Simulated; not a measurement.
# Li3Y2P3: one candidate of a structure search

Where does this trial cell of Li3Y2P3 go when cell and atoms are let free?

Computed with an electronic-structure code (DFT PBE, scalar-relativistic, plane waves, PAW, unless a step's input says otherwise).

## (1) The structure to begin with

The structure is cubic, space group Pm-3m (No. 221). The conventional cell has a = 5.286 Å, b = 5.286 Å, c = 5.286 Å, α = 90.00°, β = 90.00°, γ = 90.00°. Around Li (site symmetry 4/mmm) lie 2 Y at 2.64 Å and 4 P at 2.64 Å. Around Y (site symmetry m-3m) lie 6 Li at 2.64 Å. Y (site symmetry m-3m) has 6 P at 2.64 Å as nearest neighbours. Around P (site symmetry 4/mmm) lie 4 Li at 2.64 Å and 2 Y at 2.64 Å.

Coordinates:

```
CELL_PARAMETERS angstrom
5.28630 0.00000 0.00000
0.00000 5.28630 0.00000
0.00000 0.00000 5.28630
ATOMIC_POSITIONS crystal
Li 0.50000 0.00000 0.00000
Li 0.00000 0.50000 0.00000
Li 0.00000 0.00000 0.50000
Y 0.00000 0.00000 0.00000
Y 0.50000 0.50000 0.50000
P 0.00000 0.50000 0.50000
P 0.50000 0.00000 0.50000
P 0.50000 0.50000 0.00000
```

Recipe of the guess: random cell by space group and Wyckoff sites (Pm-3m, No. 221). The dimensions are guesses.

## (2) A first look at the guess

input.yaml

```yaml
crystal:
  lattice:
    - [5.28629811, 0.0, 0.0]
    - [0.0, 5.28629811, 0.0]
    - [0.0, 0.0, 5.28629811]
  atoms:
    - { symbol: Li, position: [0.5, 0.0, 0.0] }
    - { symbol: Li, position: [0.0, 0.5, 0.0] }
    - { symbol: Li, position: [0.0, 0.0, 0.5] }
    - { symbol: "Y", position: [0.0, 0.0, 0.0] }
    - { symbol: "Y", position: [0.5, 0.5, 0.5] }
    - { symbol: P, position: [0.0, 0.5, 0.5] }
    - { symbol: P, position: [0.5, 0.0, 0.5] }
    - { symbol: P, position: [0.5, 0.5, 0.0] }
basis:
  ecutwfc: 420
kpoints:
  mp_grid: { grid: [4, 4, 4] }
hamiltonian:
  xc: pbe
scf:
  occupations: { method: gaussian, width: 0.1 }
  lower_state_search: "off"
output:
  forces: true
  stress: true
  eigenvalues: true
```

Command:

```console
$ dft run input.yaml --threads 1 --pin off --max-ram 2048MiB --backend cpu --events-out ev --progress --plain --runs-dir out
```

Standard output, cut to the lines that bear on the results:

```text
[...]
SCF converged after 7 iterations
Free energy (F): -10580.039627 eV
[...]
E sigma→0 (E₀):  -10580.025654 eV
Entropy (-TS):   -0.027947 eV (-3.493 meV/atom)
Fermi energy:    7.805558 eV
[...]
--- Forces (eV/Å), atoms counted from 1 ---
  atom   1  Li     0.00000000    -0.00000000    -0.00000000
  atom   2  Li     0.00000000     0.00000000    -0.00000000
  atom   3  Li     0.00000000    -0.00000000     0.00000000
  atom   4  Y     -0.00000000     0.00000000    -0.00000000
  atom   5  Y      0.00000000     0.00000000     0.00000000
  atom   6  P      0.00000000    -0.00000000    -0.00000000
  atom   7  P      0.00000000    -0.00000000     0.00000000
  atom   8  P     -0.00000000    -0.00000000    -0.00000000
[...]
--- Stress (GPa, compression-positive) ---
        4.830497      -0.000000       0.000000
        0.000000       4.830497       0.000000
        0.000000       0.000000       4.830497
  P = ⅓ Tr σ = 4.8305 GPa (48.305 kbar)
--- Band table (eV; the first three rows and the last of 10) ---
[...]
```

It took 6.6 s on 1 thread of Arm Neoverse N1, shared host; peak memory 0.43 GiB.

The probe gives pressure 4.8 GPa, largest force 0.00 eV/Å, gap on this mesh none (metal). A guess like this is first relaxed loosely on the coarse mesh.

## (3) A loose first relaxation

input.yaml: that of step 2 with these lines changed.

```diff
@@ -27 +27,6 @@
   eigenvalues: true
+relax:
+  adjacent_minimum: "off"
+  f_tol: 0.04
+  max_steps: 70
+  cell: { stress_tol: 0.4 }
```

Command:

```console
$ dft run input.yaml --threads 1 --pin off --max-ram 2048MiB --backend cpu --events-out ev --progress --plain --runs-dir out
```

Standard output:

```text
Warning: RAYON_NUM_THREADS=1 ignored (pool sized by the plan → 1); use --threads N
Engine: dft, aarch64-unknown-linux-gnu
Pseudopotentials: kind: paw
Pseudopotential: Li, paw, valence charge 3, recommended cutoff 420 eV (normal), Li.paw
Pseudopotential: Y, paw, valence charge 11, recommended cutoff 420 eV (normal), Y.paw
Pseudopotential: P, paw, valence charge 5, recommended cutoff 420 eV (normal), P.paw
Functional definition: PBE
  parameter kappa = 0.804
  parameter beta = 0.06672455060314922
  exchange = pbe_x(kappa = kappa, mu = beta*pi^2/3)
  correlation = pbe_c(beta = beta)
Crystal: 8 atoms, lattice volume = 147.725 Å³
Basis set: ecut = 420 eV, 2945 PW (Γ), exchange–correlation on 72×72×72 points (8 copies of the dense FFT grid, shifted against one another)
Bands: 31, of which v1, the nominal top of the filled ones, is band 23 counted from 1 (22 counted from 0)
Symmetry: 48 space group operations
Space group: Pm-3m (ITA 221), of the structure as read, at distance tolerance 5.3e-5 Å
k-points: 10 of 64
Non-local potential: Li, projectors of the file, l = 0: 3, l = 1: 2, l = 2: 1
Non-local potential: Y, projectors of the file, l = 0: 3, l = 1: 2, l = 2: 2, l = 3: 1
Non-local potential: P, projectors of the file, l = 0: 2, l = 1: 2, l = 2: 2
PAW form: soft (Blöchl's): semilocal exchange-correlation on the pseudo side does not see the compensation charge
PAW one-centre angular grid: Li, 110 points (default); XC on 64 Gauss nodes
PAW one-centre angular grid: Y, 590 points (default); XC on 64 Gauss nodes
PAW one-centre angular grid: P, 110 points (default); XC on 64 Gauss nodes
Initial density: superposition of atomic densities (neutral atoms: chi_scale 0, normalization atom), corrected by the library's trained network
Initial wavefunctions: pseudopotential atomic-orbital guess
Functional: x = pbe(κ = 0.804, μ = 0.2195149727645171), c = pbe(β = 0.06672455060314922)
SCF iter   1: F=—  HF=-10580.040680 eV  |F-HF|=—  |Δ(HF+E_count)|=         —  Δρ=2.78e-3  dr2=1.28e-2  ethr=1.77e-3  ⟨swp⟩=9.3  Hψ=1684  notcnv=0
preconditioner: auto → Kerker (q_TF=auto, 2.246 Å⁻¹)  [metal: Δε(μ)=0.019 eV  Ē_g=5.613 eV  σ=0.100 eV  W_gap=0.11  n_scr=26 (ndim 8)  ℏωp=15.0 eV  f_vac=0.000  D(μ)=5.73/eV (n_scr^D=32)]
SCF iter   2: F=—  HF=-10580.038952 eV  |F-HF|=—  |Δ(HF+E_count)|=   1.73e-3  Δρ=1.86e-3  dr2=6.21e-3  ethr=2.79e-5  ⟨swp⟩=2.2  Hψ=463  notcnv=0
SCF iter   3: F=—  HF=-10580.039448 eV  |F-HF|=—  |Δ(HF+E_count)|=   4.96e-4  Δρ=3.71e-4  dr2=4.55e-4  ethr=1.35e-5  ⟨swp⟩=2.1  Hψ=398  notcnv=0  defer=1
SCF iter   4: F=—  HF=-10580.039422 eV  |F-HF|=—  |Δ(HF+E_count)|=   2.63e-5  Δρ=1.58e-4  dr2=9.46e-5  ethr=9.90e-7  ⟨swp⟩=1.6  Hψ=307  notcnv=0  defer=1
SCF iter   5: F=—  HF=-10580.039628 eV  |F-HF|=—  |Δ(HF+E_count)|=   2.07e-4  Δρ=4.43e-5  dr2=8.82e-6  ethr=2.06e-7  ⟨swp⟩=1.7  Hψ=313  notcnv=0  defer=1
SCF iter   6: F=—  HF=-10580.039627 eV  |F-HF|=—  |Δ(HF+E_count)|=   1.15e-6  Δρ=9.19e-6  dr2=2.07e-7  ethr=1.92e-8  ⟨swp⟩=2.1  Hψ=355  notcnv=0  defer=1
SCF iter   7: F=-10580.039627 eV  HF=-10580.039627 eV  |F-HF|=1.24e-9  |Δ(HF+E_count)|=   3.19e-8  Δρ=1.69e-6  dr2=5.64e-9  ethr=2.17e-10  ⟨swp⟩=10.9  Hψ=1452  notcnv=0
SCF 1 converged in 7 iterations: F = -10580.039627 eV  dr2 = 5.64e-9
relax step   1: F+E_penalty+E_count = -10580.03962699 eV  Δ(F+E_penalty+E_count) = +0.000e0 eV  max|allowed force component| = 2.686e-29 eV/Å  Δτ_max = 0.0000 Å  P = +4.830 GPa  Ω = 147.725 Å³  (7 SCF iters, dr2 threshold 1.00e-7 eV, accepted)
Crystal: 8 atoms, lattice volume = 166.081 Å³
Basis set: ecut = 420 eV, 3239 PW (Γ), exchange–correlation on 72×72×72 points (8 copies of the dense FFT grid, shifted against one another)
Initial density: handed on by an earlier stage of this run
Initial wavefunctions: those handed on with the density
iter 1 solved again at ethr=5.43e-5 eV; its pass at ethr=3.10e-3 eV (dr2=2.50e-2 eV) is discarded
SCF iter   1: F=—  HF=-10580.205064 eV  |F-HF|=—  |Δ(HF+E_count)|=         —  Δρ=2.69e-3  dr2=2.60e-2  ethr=5.43e-5  ⟨swp⟩=2.0  Hψ=1766  notcnv=0
preconditioner: auto → Kerker (q_TF=auto, 2.203 Å⁻¹)  [metal: Δε(μ)=0.046 eV  Ē_g=5.235 eV  σ=0.100 eV  W_gap=0.25  n_scr=26 (ndim 8)  ℏωp=14.1 eV  f_vac=0.000  D(μ)=5.54/eV (n_scr^D=32)]
SCF iter   2: F=—  HF=-10580.199424 eV  |F-HF|=—  |Δ(HF+E_count)|=   5.64e-3  Δρ=1.62e-3  dr2=9.51e-3  ethr=5.43e-5  ⟨swp⟩=1.7  Hψ=326  notcnv=0
SCF iter   3: F=—  HF=-10580.196772 eV  |F-HF|=—  |Δ(HF+E_count)|=   2.65e-3  Δρ=2.96e-4  dr2=1.59e-4  ethr=2.07e-5  ⟨swp⟩=2.1  Hψ=446  notcnv=0
SCF iter   4: F=—  HF=-10580.197119 eV  |F-HF|=—  |Δ(HF+E_count)|=   3.47e-4  Δρ=5.85e-5  dr2=7.81e-6  ethr=3.45e-7  ⟨swp⟩=2.2  Hψ=539  notcnv=0
iter 5 did not close the SCF: its close was put off for the readings that it lacked (scf_convergence_deferred on its scf_iter line)
SCF iter   5: F=-10580.197120 eV  HF=-10580.197120 eV  |F-HF|=5.18e-9  |Δ(HF+E_count)|=   1.06e-6  Δρ=1.67e-5  dr2=5.85e-7  ethr=1.70e-8  ⟨swp⟩=2.0  Hψ=536  notcnv=0
SCF iter   6: F=-10580.197120 eV  HF=-10580.197120 eV  |F-HF|=6.89e-9  |Δ(HF+E_count)|=   1.24e-7  Δρ=3.71e-6  dr2=4.00e-8  ethr=1.27e-9  ⟨swp⟩=6.5  Hψ=1491  notcnv=0
SCF 2 converged in 6 iterations: F = -10580.197120 eV  dr2 = 4.00e-8
relax step   2: F+E_penalty+E_count = -10580.19711987 eV  Δ(F+E_penalty+E_count) = -1.575e-1 eV  max|allowed force component| = 7.876e-30 eV/Å  Δτ_max = 0.0000 Å  P = -1.515 GPa  Ω = 166.081 Å³  energy of the carried Pulay correction = -9.655e-4 eV  (6 SCF iters, dr2 threshold 8.00e-7 eV, accepted)
Crystal: 8 atoms, lattice volume = 161.297 Å³
Basis set: ecut = 420 eV, 3119 PW (Γ), exchange–correlation on 72×72×72 points (8 copies of the dense FFT grid, shifted against one another)
iter 1 solved again at ethr=4.18e-6 eV; its pass at ethr=3.10e-3 eV (dr2=1.92e-3 eV) is discarded
SCF iter   1: F=—  HF=-10580.223202 eV  |F-HF|=—  |Δ(HF+E_count)|=         —  Δρ=6.91e-4  dr2=1.93e-3  ethr=4.18e-6  ⟨swp⟩=2.0  Hψ=1667  notcnv=0
preconditioner: auto → Kerker (q_TF=auto, 2.214 Å⁻¹)  [metal: Δε(μ)=0.068 eV  Ē_g=5.319 eV  σ=0.100 eV  W_gap=0.37  n_scr=26 (ndim 8)  ℏωp=14.3 eV  f_vac=0.000  D(μ)=5.55/eV (n_scr^D=32)]
SCF iter   2: F=—  HF=-10580.222813 eV  |F-HF|=—  |Δ(HF+E_count)|=   3.89e-4  Δρ=4.05e-4  dr2=6.49e-4  ethr=4.18e-6  ⟨swp⟩=1.3  Hψ=314  notcnv=0
SCF iter   3: F=—  HF=-10580.222934 eV  |F-HF|=—  |Δ(HF+E_count)|=   1.21e-4  Δρ=7.81e-5  dr2=1.15e-5  ethr=1.41e-6  ⟨swp⟩=2.1  Hψ=421  notcnv=0
iter 4 did not close the SCF: its close was put off for the readings that it lacked (scf_convergence_deferred on its scf_iter line)
SCF iter   4: F=-10580.222935 eV  HF=-10580.222935 eV  |F-HF|=2.35e-8  |Δ(HF+E_count)|=   1.49e-6  Δρ=1.48e-5  dr2=4.48e-7  ethr=2.50e-8  ⟨swp⟩=2.3  Hψ=490  notcnv=0
iter 5 did not close the SCF: its close was put off for the readings that it lacked (scf_convergence_deferred on its scf_iter line)
SCF iter   5: F=-10580.222935 eV  HF=-10580.222935 eV  |F-HF|=4.53e-9  |Δ(HF+E_count)|=   9.53e-8  Δρ=3.79e-6  dr2=2.67e-8  ethr=9.74e-10  ⟨swp⟩=2.2  Hψ=551  notcnv=0
SCF iter   6: F=-10580.222935 eV  HF=-10580.222935 eV  |F-HF|=2.73e-10  |Δ(HF+E_count)|=   8.46e-9  Δρ=8.65e-7  dr2=1.79e-9  ethr=5.80e-11  ⟨swp⟩=3.4  Hψ=1249  notcnv=0
SCF 3 converged in 6 iterations: F = -10580.222935 eV  dr2 = 1.79e-9
relax step   3: F+E_penalty+E_count = -10580.22293537 eV  Δ(F+E_penalty+E_count) = -2.582e-2 eV  max|allowed force component| = 2.642e-30 eV/Å  Δτ_max = 0.0000 Å  P = -0.167 GPa  Ω = 161.297 Å³  energy of the carried Pulay correction = -7.249e-4 eV  (6 SCF iters, dr2 threshold 8.00e-7 eV, accepted)
Basis set: ecut = 420 eV, 3119 PW (Γ), exchange–correlation on 80×80×80 points (8 copies of the dense FFT grid, shifted against one another)
Initial wavefunctions: pseudopotential atomic-orbital guess (no wavefunctions were taken with the density)
iter 1 solved again at ethr=9.28e-7 eV; its pass at ethr=3.10e-3 eV (dr2=4.27e-4 eV) is discarded
SCF iter   1: F=—  HF=-10580.224145 eV  |F-HF|=—  |Δ(HF+E_count)|=         —  Δρ=1.36e-4  dr2=1.00e-6  ethr=9.28e-7  ⟨swp⟩=3.5  Hψ=2382  notcnv=0
eigensolver tolerance schedule: the retry pair's looser diagonalisation over-reported the residual by 425.54 of it (diagonalisation noise at 0.15 of the residual, at the tolerance the schedule requests for it); recorded, not acted on — ethr = c·dr2/N_el stays at c = 1.0e-1
preconditioner: auto → Kerker (q_TF=auto, 2.214 Å⁻¹)  [metal: Δε(μ)=0.060 eV  Ē_g=5.319 eV  σ=0.100 eV  W_gap=0.33  n_scr=26 (ndim 8)  ℏωp=14.3 eV  f_vac=0.000  D(μ)=5.57/eV (n_scr^D=32)]
SCF iter   2: F=—  HF=-10580.224168 eV  |F-HF|=—  |Δ(HF+E_count)|=   2.22e-5  Δρ=6.95e-5  dr2=2.59e-7  ethr=2.18e-9  ⟨swp⟩=2.7  Hψ=579  notcnv=0
SCF iter   3: F=—  HF=-10580.224223 eV  |F-HF|=—  |Δ(HF+E_count)|=   5.58e-5  Δρ=2.49e-6  dr2=1.65e-8  ethr=5.64e-10  ⟨swp⟩=2.1  Hψ=549  notcnv=0
iter 4 did not close the SCF: its close was put off for the readings that it lacked (scf_convergence_deferred on its scf_iter line)
SCF iter   4: F=-10580.224223 eV  HF=-10580.224223 eV  |F-HF|=6.64e-10  |Δ(HF+E_count)|=   1.11e-8  Δρ=5.70e-7  dr2=4.86e-10  ethr=3.59e-11  ⟨swp⟩=2.1  Hψ=408  notcnv=0
iter 5 did not close the SCF: its close was put off for the readings that it lacked (scf_convergence_deferred on its scf_iter line)
SCF iter   5: F=-10580.224223 eV  HF=-10580.224223 eV  |F-HF|=1.46e-11  |Δ(HF+E_count)|=  7.37e-10  Δρ=2.36e-7  dr2=1.55e-10  ethr=1.06e-12  ⟨swp⟩=2.3  Hψ=422  notcnv=0
SCF iter   6: F=-10580.224223 eV  HF=-10580.224223 eV  |F-HF|=1.82e-12  |Δ(HF+E_count)|=  5.46e-12  Δρ=6.75e-8  dr2=1.15e-11  ethr=1.00e-12  ⟨swp⟩=4.1  Hψ=1050  notcnv=0
SCF 4 converged in 6 iterations: F = -10580.224223 eV  dr2 = 1.15e-11
relax step   4: F+E_penalty+E_count = -10580.22422331 eV  Δ(F+E_penalty+E_count) = -1.288e-3 eV  max|allowed force component| = 8.326e-30 eV/Å  Δτ_max = 0.0000 Å  P = -0.151 GPa  Ω = 161.297 Å³  stress off target by 1.51e-1 GPa  SCF on the basis re-selected at this cell (its energy is not comparable with the rows above)  (6 SCF iters)
basis re-selected at this cell: Δ(F+E_penalty+E_count) = -1.288e-3 eV, ΔP = +0.016 GPa vs the last step (what re-selecting the basis moved, of the pressure what is left beyond the Pulay correction that the steps carried, after the strain that the cell walked since its last selection, with what the two solves' SCF thresholds leave and, on support functions, any second-order correction that the steps lacked; it is no measure of the basis error at this ecutwfc). The dense FFT grid was sized anew with the basis: this SCF ran on 40×40×40 points, the steps before it on 36×36×36, so part of this shift can come from that change (see relax.cell in the input reference). This SCF's stress stands 1.51e-1 GPa from its target on what of the cell is left free (relax.cell.stress_tol is 4.00e-1 GPa) and its largest allowed force component is 8.33e-30 eV/Å (relax.f_tol is 4.00e-2 eV/Å): within both
SCF converged after 6 iterations
Free energy (F): -10580.224223 eV
Harris-Foulkes:  -10580.224223 eV  (|F-HF|=1.82e-12)
Internal energy: -10580.196398 eV  (E = F + TS)
E sigma→0 (E₀):  -10580.210311 eV
Entropy (-TS):   -0.027825 eV (-3.478 meV/atom)
Fermi energy:    6.823119 eV
--- Per-component energies (eV) ---
  E_band       = -504.520441
  E_kinetic    = 883.021488
  E_local      = -1867.342003  (includes V_loc(G=0)·N_el)
  E_nonlocal   = 102.585571
  E_hartree    = 582.311318
  E_xc         = -561.915779
  E_vxc        = -620.071390  (∫ρ·V_xc dr)
  E_paw        = -7421.937343  (= ΣΔE_a)
  E_vpaw       = -167.336765  (= ΣTr[D̂ρ^β])
  E_aug_tail   = 0.000048  (compensation charges beyond the density's cutoff)
  E_ewald      = -2296.919699
  E_smearing   = -0.027825  (= −TS)
  E_closure    = 0.000000  (closes the sum)
  Σ components = -10580.224223   (vs F -10580.224223, Δ=0.00e0)
--- Forces (eV/Å), atoms counted from 1 ---
  atom   1  Li    -0.00000000    -0.00000000     0.00000000
  atom   2  Li     0.00000000     0.00000000     0.00000000
  atom   3  Li     0.00000000     0.00000000    -0.00000000
  atom   4  Y      0.00000000     0.00000000    -0.00000000
  atom   5  Y      0.00000000    -0.00000000     0.00000000
  atom   6  P     -0.00000000     0.00000000     0.00000000
  atom   7  P     -0.00000000     0.00000000    -0.00000000
  atom   8  P     -0.00000000    -0.00000000    -0.00000000
  max |Σ_I F_I| component: 9.12e-30 eV/Å
--- Stress (GPa, compression-positive) ---
       -0.151331      -0.000000       0.000000
       -0.000000      -0.151331       0.000000
        0.000000       0.000000      -0.151331
  P = ⅓ Tr σ = -0.1513 GPa (-1.513 kbar)
--- Band table (eV; the first three rows and the last of 10) ---
  k-point 0: bands = ["-39.6429", "-39.6385", "-39.6385", "-37.6291", "-34.7440", "-17.6052", "-17.6052", "-17.6052", "-14.8534", "-14.8534", "-14.8534", "-3.3462", "-2.1138", "-2.1138", "3.8347", "3.8347", "3.8347", "5.5820", "5.5820", "5.5820", "6.4543", "7.0248", "7.0248", "7.1218", "7.1218", "7.1218", "7.1346", "7.1346", "7.1346", "9.1802", "9.1802"]
  k-point 1: bands = ["-39.6422", "-39.6387", "-39.6385", "-37.6297", "-34.7439", "-17.6051", "-17.6051", "-17.6029", "-14.8632", "-14.8531", "-14.8531", "-3.1716", "-2.1423", "-2.1132", "3.6693", "3.9264", "3.9264", "4.9843", "4.9843", "5.1909", "5.5968", "6.9031", "6.9031", "7.0597", "7.2614", "7.6024", "7.7713", "8.0017", "8.0017", "8.9305", "9.9118"]
  k-point 2: bands = ["-39.6414", "-39.6391", "-39.6385", "-37.6304", "-34.7438", "-17.6050", "-17.6050", "-17.6006", "-14.8729", "-14.8529", "-14.8529", "-2.9584", "-2.2072", "-2.1125", "3.8740", "4.1709", "4.1709", "4.3768", "4.4139", "4.4139", "4.9414", "6.7885", "6.7885", "7.0889", "7.4500", "8.4904", "8.6368", "8.8815", "8.8815", "9.0891", "9.3879"]
  k-point 9: bands = ["-39.6390", "-39.6390", "-39.6390", "-37.6332", "-34.7434", "-17.5999", "-17.5999", "-17.5999", "-14.8719", "-14.8719", "-14.8719", "-2.1637", "-2.1637", "-2.1637", "3.2268", "3.3419", "3.3419", "3.3419", "4.9981", "4.9981", "5.2052", "6.8896", "6.8896", "7.2321", "7.2321", "7.2321", "7.4681", "7.4681", "7.4681", "11.3377", "11.3377"]
--- Relaxed structure (3 steps of the walk, 3 accepted, 1 SCFs on fresh bases) ---
  F+E_penalty+E_count = -10580.22422331 eV   max|allowed force component| = 8.326e-30 eV/Å   (the final SCF, on the basis selected at the relaxed cell)
  cell:  # Å, volume = 161.2971 Å³
    - [5.44346600997935, 5.376554428081033e-34, 0.0]
    - [5.376554428081033e-34, 5.44346600997935, 0.0]
    - [1.0271626370065257e-33, 0.0, 5.44346600997935]
  atoms:
    - { symbol: Li, position: [0.5, -7.464497282345484e-47, -7.420894121991391e-48] }
    - { symbol: Li, position: [-2.0149438596443045e-46, 0.5, -7.420894121991391e-48] }
    - { symbol: Li, position: [-1.7560064145305725e-46, 8.887815053082709e-48, 0.5] }
    - { symbol: Y, position: [-1.1499797205090612e-45, 2.89069712891525e-47, 1.7430472240026278e-47] }
    - { symbol: Y, position: [0.5, 0.5, 0.5] }
    - { symbol: P, position: [8.15407057754927e-47, 0.5, 0.5] }
    - { symbol: P, position: [0.5, -8.371099072008757e-48, 0.5] }
    - { symbol: P, position: [0.5, 0.5, -1.0182157051104465e-47] }
```

It took 30 s on 1 thread of Arm Neoverse N1, shared host; peak memory 0.47 GiB.

Relaxation path:

| step | energy from step 1 (eV/cell) | largest force component (eV/Å) | pressure (GPa) | volume (Å³) |
| --- | --- | --- | --- | --- |
| 1 | 0.0000 | 0.0000 | 4.83 | 147.73 |
| 2 | -0.1575 | 0.0000 | -1.51 | 166.08 |
| 3 | -0.1833 | 0.0000 | -0.17 | 161.30 |
| 4 | -0.1846 | 0.0000 | -0.15 | 161.30 |

Step 1 is the start. Step 4 repeats the geometry before it on a plane-wave basis chosen anew for that cell, so its energy need not be comparable with the rows above.

|  | before | after | change |
| --- | --- | --- | --- |
| a (Å) | 5.286 | 5.443 | +3.0 % |
| b (Å) | 5.286 | 5.443 | +3.0 % |
| c (Å) | 5.286 | 5.443 | +3.0 % |
| volume (Å³/atom) | 18.47 | 20.16 | +9.2 % |
| shortest distance (Å) | 2.643 | 2.722 | +3.0 % |
| space group (0.01 Å) | Pm-3m | Pm-3m | same |

The run keeps the 48 symmetry operations of the start, so it could not have lowered the symmetry.

(Continued in part 2 of 2.)
